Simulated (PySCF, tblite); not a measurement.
# OsSO₃: geometry, vibrations, single-point energies

Wanted: geometry, vibrations, single-point energies for OsSO₃ (`[O]=[Os](=[O])(=[O])=[S]`).

Computed with tblite 0.8.0 and PySCF 2.14.0 and routines of our own; the level stands in each step. Atoms count from 0.

5 further runs of the same task are left out: 5 for a known fault of the program.

### Step 1. The system as given

5 atoms, charge 0, multiplicity 1; geometry from: start built from the parent or by distance geometry.

### Step 2. Optimising the geometry with GFN2-xTB

Job settings and geometry (Å):

```
{"job": {"kind": "relax", "xc": "GFN2-xTB", "basis": "xTB"}, "charge": 0, "multiplicity": 1}
Os     0.102600     0.141900     0.055100
O      0.009900     0.005900     1.663300
O      1.609300     0.020100    -0.559800
O     -0.789600     1.409700    -0.553200
S     -0.915000    -1.571800    -0.639800
```

Started as:

```console
> OMP_NUM_THREADS=1 python redox_run.py task.json out
```

The driver reads the jobs from task.json and runs them one after another.

Output:

```text
step      E/eV     max force
  0    -506.79371    1.403
  1    -506.81579    0.356
  2    -506.81728    0.104
  3    -506.81779    0.087
  4    -506.81838    0.123
  5    -506.81876    0.098
  6    -506.81905    0.038
  7    -506.81914    0.017
  8    -506.81915    0.005
```

Step by step:

```csv
step,energy from step 0 (eV),largest force (eV/Å)
0,0.0000,1.4032
1,-0.0221,0.3559
2,-0.0236,0.1040
3,-0.0241,0.0872
4,-0.0247,0.1228
5,-0.0251,0.0985
6,-0.0253,0.0383
7,-0.0254,0.0167
8,-0.0254,0.0055
```

Distances of close pairs at the start and the end, largest changes first:

```
  bond  before (Å)  after (Å)  change (Å)
Os0–O3       1.665      1.634      -0.032
Os0–O1       1.617      1.634      +0.017
Os0–S4       2.111      2.108      -0.002
Os0–O2       1.632      1.634      +0.002
```

The next job starts from the end point, and lists it.

### Step 3. Infrared spectrum with GFN2-xTB

Job settings and geometry (Å):

```
{"job": {"kind": "ir", "xc": "GFN2-xTB", "basis": "xTB"}, "charge": 0, "multiplicity": 1}
Os     0.089345     0.149029     0.054315
O      0.016549     0.012116     1.680735
O      1.596371     0.018811    -0.563184
O     -0.775923     1.394126    -0.554166
S     -0.909098    -1.568377    -0.652071
```

Output:

```text
mode    cm-1     km/mol
  1     216.0     11.43
  2     216.4     11.24
  3     228.3     21.46
  4     229.0     21.55
  5     263.3     56.18
  6     475.5      2.34
  7     799.5     89.38
  8     862.5     89.32
  9     862.7     89.42
ZPE 24.841  H(298)-E 42.685  G(298)-E -54.770 kJ/mol  S 326.87 J/(mol K)
```

Which atoms move in the most intense modes:

```csv
cm⁻¹,km/mol,atoms
216,11.4,"S4 26 %, O2 26 %, O3 25 %, Os0 14 %"
216,11.2,"O1 30 %, S4 26 %, O3 15 %, O2 14 %"
228,21.5,"O1 48 %, O3 25 %, O2 21 %"
229,21.6,"O2 42 %, O3 37 %, O1 14 %"
263,56.2,"O1 28 %, O2 28 %, O3 27 %, Os0 17 %"
800,89.4,"O1 33 %, O2 33 %, O3 33 %"
862,89.3,"O2 55 %, O3 32 %"
863,89.4,"O1 57 %, O3 29 %"
```

### Step 4. Geometry optimisation at PBE-D3(BJ)/ma-def2-SVP

Job settings and geometry (Å):

```
{"job": {"xc": "PBE", "basis": "ma-def2-SVP", "d3": "d3bj", "grid": 1, "kind": "geom"}, "charge": 0, "multiplicity": 1}
Os     0.089345     0.149029     0.054315
O      0.016549     0.012116     1.680735
O      1.596371     0.018811    -0.563184
O     -0.775923     1.394126    -0.554166
S     -0.909098    -1.568377    -0.652071
```

Output:

```text
step   0  E = -713.97517665  max force = 0.125122
step   1  E = -714.00870565  max force = 0.028977
step   2  E = -714.01150831  max force = 0.008583
step   3  E = -714.01181479  max force = 0.002214
step   4  E = -714.01182720  max force = 0.000719
step   5  E = -714.01183019  max force = 0.001783
step   6  E = -714.01182938  max force = 0.003021
step   7  E = -714.01183706  max force = 0.002526
step   8  E = -714.01184511  max force = 0.001882
step   9  E = -714.01185295  max force = 0.001020
step  10  E = -714.01185828  max force = 0.000328
optimisation converged
```

Wall time 72 s (1 thread of Intel Xeon Platinum 8488C, shared host); peak memory 0.38 GiB.

Relaxation path:

```csv
step,energy from step 0 (eV),largest force component (eV/Å)
0,0.0000,6.4340
1,-0.9124,1.4901
2,-0.9886,0.4414
3,-0.9970,0.1138
4,-0.9973,0.0370
5,-0.9974,0.0917
6,-0.9974,0.1553
7,-0.9976,0.1299
8,-0.9978,0.0968
9,-0.9980,0.0525
10,-0.9982,0.0169
```

Close pairs (by a distance rule), those that changed most:

```csv
bond,before (Å),after (Å),change (Å)
Os0–O1,1.634,1.725,+0.091
Os0–O3,1.634,1.725,+0.091
Os0–O2,1.634,1.724,+0.090
Os0–S4,2.108,2.131,+0.023
```

The final coordinates are the input of the step that follows.

| at the end point | value |
| --- | --- |
| point group (found at 0.08 Å tolerance) | C3v |
| rotational constants (GHz, main isotopes) | 3.959, 2.320, 2.319 |
| dipole moment (D) | 1.24 |

### Step 5. Single point (OsSO3): wB97X-D3(BJ)/ma-def2-SVP

Geometry: PBE-D3(BJ)/ma-def2-SVP.

Job settings and geometry (Å):

```
{"job": {"kind": "sp", "xc": "wB97X", "basis": "ma-def2-SVP", "d3": "d3bj", "grid": 2}, "charge": 0, "multiplicity": 1}
Os     0.044160     0.073406     0.027973
O      0.005709    -0.016243     1.750435
O      1.677856     0.106817    -0.522394
O     -0.788071     1.486401    -0.507008
S     -0.918602    -1.644981    -0.785584
```

Output:

```text
coarse grid: 30816 points
cycle   1  E = -713.9377287469  dE = -1.226e+01  |g| = 1.280e+00  |ddm| = 8.636e+00
cycle   2  E = -712.8227717597  dE =  1.115e+00  |g| = 2.679e+00  |ddm| = 2.856e+00
cycle   3  E = -714.2640892273  dE = -1.441e+00  |g| = 3.929e-01  |ddm| = 1.950e+00
cycle   4  E = -714.2806404814  dE = -1.655e-02  |g| = 2.503e-01  |ddm| = 6.379e-01
cycle   5  E = -714.2963833021  dE = -1.574e-02  |g| = 5.894e-02  |ddm| = 2.722e-01
cycle   6  E = -714.2972567492  dE = -8.734e-04  |g| = 1.359e-02  |ddm| = 7.759e-02
cycle   7  E = -714.2973614131  dE = -1.047e-04  |g| = 3.743e-03  |ddm| = 4.255e-02
cycle   8  E = -714.2973801880  dE = -1.877e-05  |g| = 3.221e-03  |ddm| = 1.580e-02
cycle   9  E = -714.2973842505  dE = -4.062e-06  |g| = 2.036e-03  |ddm| = 5.498e-03
final grid: 61144 points
cycle  10  E = -714.2973617523  dE =  1.778e-06  |g| = 4.392e-03  |ddm| = 5.179e-03
cycle  11  E = -714.2973446268  dE =  1.713e-05  |g| = 1.055e-02  |ddm| = 9.634e-03
cycle  12  E = -714.2973658745  dE = -2.125e-05  |g| = 3.367e-04  |ddm| = 6.697e-03
cycle  13  E = -714.2973659591  dE = -8.462e-08  |g| = 2.650e-04  |ddm| = 8.353e-04
cycle  14  E = -714.2973660484  dE = -8.927e-08  |g| = 8.529e-05  |ddm| = 1.238e-03
cycle  15  E = -714.2973660520  dE = -3.663e-09  |g| = 5.984e-05  |ddm| = 2.669e-04
converged SCF energy = -714.2973660520
```

Run time: 6.6 s. Hardware: 1 thread of Intel Xeon Platinum 8488C, shared host; peak memory 0.52 GiB.

Orbitals, density, ELF and potential are computed afterwards from the orbital file.

Frontier orbitals at wB97X/ma-def2-SVP, with the share of their density that lies nearest to each atom:

| orbital | energy (eV) | lies on |
| --- | --- | --- |
| HOMO | -11.35 | S4 66 %; O2, O3 about 15 % each |
| LUMO | -3.07 | Os0 42 %; S4 20 %; O1, O2 about 14 % each |

ELF in a plane through or near 3 of the atoms.

Ten even steps from ' ' (0.00) to '@' (0.89):
```
                                                        
                                                        
                                                        
                  ..::--==--::                          
                ::==**%%%%%%++::                        
              ..++##@@%%%%@@##--      ..::::..          
              ..++%%@@==..%%##--....--++****++::        
              ..==**%%%%%%##==::::++##%%@@%%##++::      
                ::--======++++----%%%%%%@@@@@@**==..    
                  ....**%%++%%##==%%::--====@@%%==::    
                    ..**%%++####==##::++--==@@%%==::    
                  ....::==**++----%%%%%%@@@@@@**==..    
                    ........  ..::**%%@@@@@@##++::      
                        ..      ..==++******++::        
                                  ..::::--::..          
                                                        
                                                        
                                                        
                                                        
                                                        
```
The map spans 9.3 Å across and 8.5 Å up, centred on the molecule. Atoms in the plane (x, y in Å): Os0 (-0.1, 0.0), O3 (-0.6, 1.6), S4 (2.0, 0.0).

On the surface of density 0.002 e/bohr³ the electrostatic potential runs from -0.61 V near O3 to 1.68 V near Os0.

### Step 6. Single point (OsSO3− (doublet)): wB97X-D3(BJ)/ma-def2-SVP

Geometry: PBE-D3(BJ)/ma-def2-SVP, that of another charge or spin state.

Job settings and geometry (Å):

```
{"job": {"kind": "sp", "xc": "wB97X", "basis": "ma-def2-SVP", "d3": "d3bj", "grid": 2}, "charge": -1, "multiplicity": 2}
Os     0.044160     0.073406     0.027973
O      0.005709    -0.016243     1.750435
O      1.677856     0.106817    -0.522394
O     -0.788071     1.486401    -0.507008
S     -0.918602    -1.644981    -0.785584
```

Output:

```text
final grid: 61144 points
cycle   1  E = -714.4168641701  dE = -1.449e-07  |g| = 2.423e-04  |ddm| = 7.962e-04
cycle   2  E = -714.4168642103  dE = -4.020e-08  |g| = 4.205e-04  |ddm| = 7.402e-04
cycle   3  E = -714.4168642917  dE = -8.144e-08  |g| = 1.023e-04  |ddm| = 3.596e-04
cycle   4  E = -714.4168643655  dE = -7.378e-08  |g| = 1.004e-04  |ddm| = 6.952e-04
cycle   5  E = -714.4168644115  dE = -4.597e-08  |g| = 3.297e-05  |ddm| = 7.709e-04
cycle   6  E = -714.4168644185  dE = -6.983e-09  |g| = 2.918e-05  |ddm| = 2.036e-04
converged SCF energy = -714.4168644185
```

Wall time 62 s (1 thread of Intel Xeon Platinum 8488C, shared host); peak memory 0.56 GiB.

### Step 7. Optimising the geometry with GFN2-xTB

This step treats OsSO₃− (doublet).

Job settings and geometry (Å):

```
{"job": {"kind": "relax", "xc": "GFN2-xTB", "basis": "xTB"}, "charge": -1, "multiplicity": 2}
Os     0.060400     0.067300     0.022700
O     -0.005000    -0.007600     1.727400
O      1.695300     0.099200    -0.519200
O     -0.790600     1.501000    -0.527600
S     -0.921800    -1.648800    -0.774200
```

Output:

```text
step      E/eV     max force
  0    -514.75279    2.113
  1    -514.82725    0.985
  2    -514.85867    0.548
  3    -514.86981    0.531
  4    -514.90834    0.599
  5    -514.92631    0.535
  6    -514.93868    0.493
  7    -514.96380    0.725
  8    -514.98943    0.693
  9    -515.01637    0.575
 10    -515.03182    0.373
 11    -515.03608    0.182
 12    -515.03776    0.140
 13    -515.03964    0.148
 14    -515.04131    0.166
 15    -515.04371    0.222
 16    -515.04595    0.177
 17    -515.04703    0.081
 18    -515.04736    0.058
 19    -515.04757    0.053
 20    -515.04789    0.084
 21    -515.04828    0.093
 22    -515.04857    0.057
 23    -515.04865    0.017
 24    -515.04866    0.011
 25    -515.04867    0.010
 26    -515.04868    0.012
 27    -515.04870    0.014
 28    -515.04871    0.008
```

Along the way:

```
step  energy from step 0 (eV)  largest force (eV/Å)
   0                   0.0000                2.1126
   1                  -0.0745                0.9850
   2                  -0.1059                0.5476
   3                  -0.1170                0.5314
   4                  -0.1555                0.5988
   5                  -0.1735                0.5352
   6                  -0.1859                0.4932
   7                  -0.2110                0.7251
   8                  -0.2366                0.6929
   9                  -0.2636                0.5745
  10                  -0.2790                0.3726
  11                  -0.2833                0.1818
  12                  -0.2850                0.1405
  13                  -0.2868                0.1483
  14                  -0.2885                0.1665
  15                  -0.2909                0.2217
  16                  -0.2932                0.1766
  17                  -0.2942                0.0811
  18                  -0.2946                0.0579
  19                  -0.2948                0.0533
  20                  -0.2951                0.0845
  21                  -0.2955                0.0932
  22                  -0.2958                0.0574
  23                  -0.2959                0.0167
  24                  -0.2959                0.0108
  25                  -0.2959                0.0099
  26                  -0.2959                0.0116
  27                  -0.2959                0.0137
  28                  -0.2959                0.0077
```

Close pairs (by a distance rule), those that changed most:

```
  bond  before (Å)  after (Å)  change (Å)
Os0–O3       1.756      1.650      -0.106
Os0–O2       1.723      1.650      -0.073
Os0–S4       2.132      2.174      +0.042
Os0–O1       1.708      1.741      +0.034
```

The end geometry stands in the next job.

### Step 8. Infrared spectrum with GFN2-xTB

Job settings and geometry (Å):

```
{"job": {"kind": "ir", "xc": "GFN2-xTB", "basis": "xTB"}, "charge": -1, "multiplicity": 2}
Os     0.131629     0.222836    -0.054682
O      0.019532     0.027389     1.671981
O      1.704897    -0.087492    -0.442428
O     -0.948481     1.406446    -0.447132
S     -0.869281    -1.558073    -0.798687
```

Output:

```text
mode    cm-1     km/mol
  1     129.3      8.82
  2     193.9      6.07
  3     214.4     57.68
  4     221.3     30.53
  5     249.8     69.19
  6     407.5     15.82
  7     668.0    129.89
  8     748.1    105.20
  9     811.5    167.83
ZPE 21.794  H(298)-E 40.642  G(298)-E -63.719 kJ/mol  S 350.03 J/(mol K)
```

Which atoms move in the most intense modes:

| cm⁻¹ | km/mol | atoms |
| --- | --- | --- |
| 129 | 8.8 | O1 58 %, S4 25 % |
| 214 | 57.7 | O3 44 %, O2 41 %, Os0 15 % |
| 221 | 30.5 | O1 57 %, O2 20 %, O3 17 % |
| 250 | 69.2 | O2 36 %, O3 36 %, Os0 16 %, O1 11 % |
| 408 | 15.8 | S4 87 %, Os0 12 % |
| 668 | 129.9 | O1 92 % |
| 748 | 105.2 | O2 49 %, O3 49 % |
| 812 | 167.8 | O3 44 %, O2 44 %, Os0 11 % |

### Step 9. Optimising the geometry at PBE-D3(BJ)/ma-def2-SVP

This step treats OsSO3− (doublet).

Job settings and geometry (Å):

```
{"job": {"xc": "PBE", "basis": "ma-def2-SVP", "d3": "d3bj", "grid": 1, "kind": "geom"}, "charge": -1, "multiplicity": 2}
Os     0.131629     0.222836    -0.054682
O      0.019532     0.027389     1.671981
O      1.704897    -0.087492    -0.442428
O     -0.948481     1.406446    -0.447132
S     -0.869281    -1.558073    -0.798687
```

Output:

```text
step   0  E = -714.06509212  max force = 0.129376
step   1  E = -714.09918083  max force = 0.021615
step   2  E = -714.10157728  max force = 0.008515
step   3  E = -714.10219550  max force = 0.005781
step   4  E = -714.10225368  max force = 0.001757
step   5  E = -714.10225999  max force = 0.001190
step   6  E = -714.10226312  max force = 0.001560
step   7  E = -714.10227034  max force = 0.001015
step   8  E = -714.10227349  max force = 0.000326
optimisation converged
```

Run time: 95 s. Hardware: 1 thread of Intel Xeon Platinum 8488C, shared host; peak memory 0.43 GiB.

Relaxation path:

```csv
step,energy from step 0 (eV),largest force component (eV/Å)
0,0.0000,6.6528
1,-0.9276,1.1115
2,-0.9928,0.4379
3,-1.0096,0.2973
4,-1.0112,0.0903
5,-1.0114,0.0612
6,-1.0115,0.0802
7,-1.0117,0.0522
8,-1.0118,0.0168
```

Distances of close pairs at the start and the end, largest changes first:

| bond | before (Å) | after (Å) | change (Å) |
| --- | --- | --- | --- |
| Os0–O2 | 1.650 | 1.758 | +0.109 |
| Os0–O3 | 1.650 | 1.758 | +0.109 |
| Os0–O1 | 1.741 | 1.770 | +0.029 |
| Os0–S4 | 2.174 | 2.191 | +0.017 |

The end geometry stands in the next job.

```csv
at the end point,value
point group (found at 0.08 Å tolerance),Cs
"rotational constants (GHz, main isotopes)","3.745, 2.273, 2.166"
⟨S²⟩,0.752
```

### Step 10. Single point (OsSO3): wB97X-D3(BJ)/ma-def2-SVP

Geometry: PBE-D3(BJ)/ma-def2-SVP, that of another charge or spin state.

Job settings and geometry (Å):

```
{"job": {"kind": "sp", "xc": "wB97X", "basis": "ma-def2-SVP", "d3": "d3bj", "grid": 2}, "charge": 0, "multiplicity": 1}
Os     0.069766     0.107721    -0.004448
O     -0.025554    -0.025956     1.758033
O      1.769118     0.023308    -0.448269
O     -0.849172     1.530412    -0.476562
S     -0.918848    -1.627147    -0.907342
```

Output:

```text
coarse grid: 30816 points
cycle   1  E = -713.8635803920  dE = -1.233e+01  |g| = 1.332e+00  |ddm| = 8.610e+00
cycle   2  E = -712.4528820211  dE =  1.411e+00  |g| = 2.918e+00  |ddm| = 3.059e+00
cycle   3  E = -714.2151112513  dE = -1.762e+00  |g| = 5.238e-01  |ddm| = 2.129e+00
cycle   4  E = -714.2523128912  dE = -3.720e-02  |g| = 3.029e-01  |ddm| = 7.770e-01
cycle   5  E = -714.2752253090  dE = -2.291e-02  |g| = 6.531e-02  |ddm| = 3.105e-01
cycle   6  E = -714.2763070082  dE = -1.082e-03  |g| = 2.380e-02  |ddm| = 8.601e-02
cycle   7  E = -714.2764357747  dE = -1.288e-04  |g| = 2.093e-02  |ddm| = 4.351e-02
cycle   8  E = -714.2765717344  dE = -1.360e-04  |g| = 4.208e-03  |ddm| = 2.979e-02
cycle   9  E = -714.2766022212  dE = -3.049e-05  |g| = 1.726e-03  |ddm| = 2.076e-02
cycle  10  E = -714.2766077124  dE = -5.491e-06  |g| = 4.901e-04  |ddm| = 1.068e-02
final grid: 61144 points
cycle  11  E = -714.2766404854  dE = -1.692e-07  |g| = 7.468e-04  |ddm| = 1.847e-03
cycle  12  E = -714.2766401178  dE =  3.676e-07  |g| = 1.669e-03  |ddm| = 2.146e-03
cycle  13  E = -714.2766407011  dE = -5.833e-07  |g| = 1.576e-04  |ddm| = 1.379e-03
cycle  14  E = -714.2766407259  dE = -2.477e-08  |g| = 1.747e-04  |ddm| = 4.051e-04
cycle  15  E = -714.2766407608  dE = -3.495e-08  |g| = 4.776e-05  |ddm| = 7.136e-04
cycle  16  E = -714.2766407644  dE = -3.601e-09  |g| = 4.559e-05  |ddm| = 2.127e-04
converged SCF energy = -714.2766407644
```

Run time: 4.3 s. Hardware: 1 thread of Intel Xeon Platinum 8488C, shared host; peak memory 0.51 GiB.

### Step 11. Single point (OsSO₃− (doublet)): wB97X-D3(BJ)/ma-def2-SVP

Geometry: PBE-D3(BJ)/ma-def2-SVP.

Job settings and geometry (Å):

```
{"job": {"kind": "sp", "xc": "wB97X", "basis": "ma-def2-SVP", "d3": "d3bj", "grid": 2}, "charge": -1, "multiplicity": 2}
Os     0.069766     0.107721    -0.004448
O     -0.025554    -0.025956     1.758033
O      1.769118     0.023308    -0.448269
O     -0.849172     1.530412    -0.476562
S     -0.918848    -1.627147    -0.907342
```

Output:

```text
final grid: 61144 points
cycle   1  E = -714.3413135681  dE =  2.900e-02  |g| = 4.182e-01  |ddm| = 7.166e-01
cycle   2  E = -714.1027529315  dE =  2.386e-01  |g| = 8.927e-01  |ddm| = 1.166e+00
cycle   3  E = -714.4135894745  dE = -3.108e-01  |g| = 5.768e-02  |ddm| = 7.612e-01
cycle   4  E = -714.4146893294  dE = -1.100e-03  |g| = 2.662e-02  |ddm| = 5.940e-02
cycle   5  E = -714.4150455405  dE = -3.562e-04  |g| = 9.671e-03  |ddm| = 3.402e-02
cycle   6  E = -714.4151239960  dE = -7.846e-05  |g| = 6.116e-03  |ddm| = 1.615e-02
cycle   7  E = -714.4151608400  dE = -3.684e-05  |g| = 3.257e-03  |ddm| = 9.049e-03
cycle   8  E = -714.4152041636  dE = -4.332e-05  |g| = 1.607e-03  |ddm| = 1.624e-02
cycle   9  E = -714.4152228933  dE = -1.873e-05  |g| = 9.219e-04  |ddm| = 1.271e-02
cycle  10  E = -714.4152298681  dE = -6.975e-06  |g| = 4.189e-04  |ddm| = 9.113e-03
cycle  11  E = -714.4152312610  dE = -1.393e-06  |g| = 3.122e-04  |ddm| = 3.500e-03
cycle  12  E = -714.4152317949  dE = -5.340e-07  |g| = 2.336e-04  |ddm| = 2.099e-03
cycle  13  E = -714.4152320290  dE = -2.341e-07  |g| = 1.049e-04  |ddm| = 1.474e-03
cycle  14  E = -714.4152321148  dE = -8.580e-08  |g| = 9.059e-05  |ddm| = 8.429e-04
cycle  15  E = -714.4152321419  dE = -2.710e-08  |g| = 7.226e-05  |ddm| = 3.487e-04
cycle  16  E = -714.4152321697  dE = -2.782e-08  |g| = 4.262e-05  |ddm| = 4.482e-04
cycle  17  E = -714.4152321861  dE = -1.636e-08  |g| = 3.367e-05  |ddm| = 3.291e-04
cycle  18  E = -714.4152321984  dE = -1.234e-08  |g| = 2.624e-05  |ddm| = 3.567e-04
cycle  19  E = -714.4152322053  dE = -6.831e-09  |g| = 1.963e-05  |ddm| = 2.885e-04
converged SCF energy = -714.4152322053
```

It took 50 s on 1 thread of Intel Xeon Platinum 8488C, shared host; peak memory 0.56 GiB.

### Step 12. What came out

| quantity | value |
| --- | --- |
| strongest single infrared mode (GFN2-xTB) | 863 cm⁻¹, 89 km/mol |
| zero-point energy (GFN2-xTB) | 5.9 kcal/mol |
| point group | C3v |
| rotational constants (main isotopes) | 3.96, 2.32, 2.32 GHz |
| surface potential, least and greatest | -0.61 V and 1.68 V |

**Reading.** No mode is imaginary among the 9: a minimum at this level. GFN2-xTB is a fitted tight-binding method: band positions and strengths are rough. Its intensities can rank the bands wrongly. The optimisation took 10 steps and gained 0.998 eV; among the close pairs (by a distance rule), Os0–O1 changed most, from 1.634 to 1.725 Å (PBE/ma-def2-SVP). No frequency check was run at this level, so the end point may be a saddle. Steps that list no spin-orbit terms leave them out, which matters at and beside the heavy atoms.
